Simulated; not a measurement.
# GdRu2Si2 (I4/mmm): which magnetic order lies lowest

The task here is to estimate one member of a computed series from the others.

Program: an electronic-structure code. Level of theory: DFT PBE, scalar-relativistic, plane waves, PAW. These are calculated values, not measurements.

## The system as given

Symmetry: I4/mmm, No. 139, tetragonal system. Conventional cell: a = 4.188 Å, b = 4.188 Å, c = 9.661 Å, α = 90.00°, β = 90.00°, γ = 90.00°. Around Gd (site symmetry 4/mmm) lie 8 Ru at 3.20 Å and 10 Si at 3.23 to 3.55 Å. Around Si (site symmetry 4mm) lie 4 Ru at 2.38 Å and 1 Si at 2.56 Å and 4 Gd at 3.23 Å. Around Ru (site symmetry -4m2) lie 4 Si at 2.38 Å.

Coordinates:

```cif
data_structure
_symmetry_space_group_name_H-M 'I4/mmm'
_symmetry_Int_Tables_number 139
_cell_length_a 4.1881
_cell_length_b 4.1881
_cell_length_c 9.6613
_cell_angle_alpha 90.000
_cell_angle_beta 90.000
_cell_angle_gamma 90.000
_cell_volume 169.46
loop_
_atom_site_label
_atom_site_type_symbol
_atom_site_symmetry_multiplicity
_atom_site_Wyckoff_symbol
_atom_site_fract_x
_atom_site_fract_y
_atom_site_fract_z
_atom_site_occupancy
Gd1 Gd 2 a 0.00000 0.00000 0.00000 1
Si1 Si 4 e 0.00000 0.00000 0.36745 1
Ru1 Ru 4 d 0.50000 0.00000 0.25000 1
```

This cell comes from an earlier session at PBE: 16.946 Å³/atom at 0.00 GPa, on a 14×14×14 mesh.

The first run:

input.yaml

```yaml
crystal:
  lattice:
    - [4.1881184132, 0.0, 0.0]
    - [0.0, 4.1881184132, 0.0]
    - [0.0, 0.0, 9.6612621098]
  atoms:
    - { symbol: Gd, position: [0.0, 0.0, 0.0], spin: 7.0 }
    - { symbol: Si, position: [0.0, 0.0, 0.3674517495] }
    - { symbol: Si, position: [0.0, 0.0, 0.6325482505] }
    - { symbol: Ru, position: [0.5, 0.0, 0.25] }
    - { symbol: Ru, position: [0.0, 0.5, 0.25] }
    - { symbol: Gd, position: [0.5, 0.5, 0.5], spin: 7.0 }
    - { symbol: Si, position: [0.5, 0.5, 0.8674517495] }
    - { symbol: Si, position: [0.5, 0.5, 1.1325482505] }
    - { symbol: Ru, position: [1.0, 0.5, 0.75] }
    - { symbol: Ru, position: [0.5, 1.0, 0.75] }
basis:
  ecutwfc: 420
  ecutrho_ratio: 4
kpoints:
  mp_grid: { grid: [8, 8, 4] }
hamiltonian:
  xc: pbe
scf:
  occupations: { method: gaussian, width: 0.05 }
  lower_state_search: "off"
output:
  forces: true
  stress: true
  eigenvalues: true
  populations: true
magnetization:
  spin_polarized: true
```

On the command line:

```sh
> dft run input.yaml --threads 2 --pin off --max-ram 5120MiB --backend cpu --events-out ev --progress --plain --runs-dir out
```

Among the steps run: Ferromagnetic, larger cell; Antiferromagnetic, propagation vector (1, 1, 1); Antiferromagnetic, propagation vector (1/2, 1/2, 0); Antiferromagnetic, propagation vector (1/2, 0, 1/2).

One of the session's tables, all rows but one given; the rest of the session is left out.

```
                                              order  above the lowest (meV/atom)  largest moment (μB)
                                      ferromagnetic                          0.0                 6.99
    antiferromagnetic, propagation vector (1, 1, 1)                          1.0                 6.96
antiferromagnetic, propagation vector (1/2, 1/2, 0)                          0.6                 6.98
antiferromagnetic, propagation vector (1/2, 0, 1/2)                            ?                    ?
```

Estimate the missing values for antiferromagnetic, propagation vector (1/2, 0, 1/2).

The run gave: above the lowest (meV/atom): 0.2; largest moment (μB): 6.98. In the column «above the lowest (meV/atom)» it lies between ferromagnetic (0.0) and antiferromagnetic, propagation vector (1/2, 1/2, 0) (0.6).

The first row is the run of the earlier session that started with parallel moments (-4473.1297 eV/atom). A larger cell is measured against the parallel state in that same cell where that was run, so that mesh errors cancel.

The work goes on in this order: antiferromagnetic, propagation vector (1/2, 0, 1/2), as the task asked, though it isn't the lowest.

Caveats from the session: Only these orders were tried, at zero temperature; the one found in experiment may not be among them.

Wall-clock times, where recorded: PBE single point (6 runs, 10 atoms), 18 to 54 s each; PBE cell relaxation (2 runs, 5 to 10 atoms), 2.4 to 3.4 min each. They ran on 2 threads of Intel Xeon 6975P-C (Granite Rapids). The times give a sense of scale, and aren't a controlled comparison. The hosts were shared with other jobs. The program was a development build.
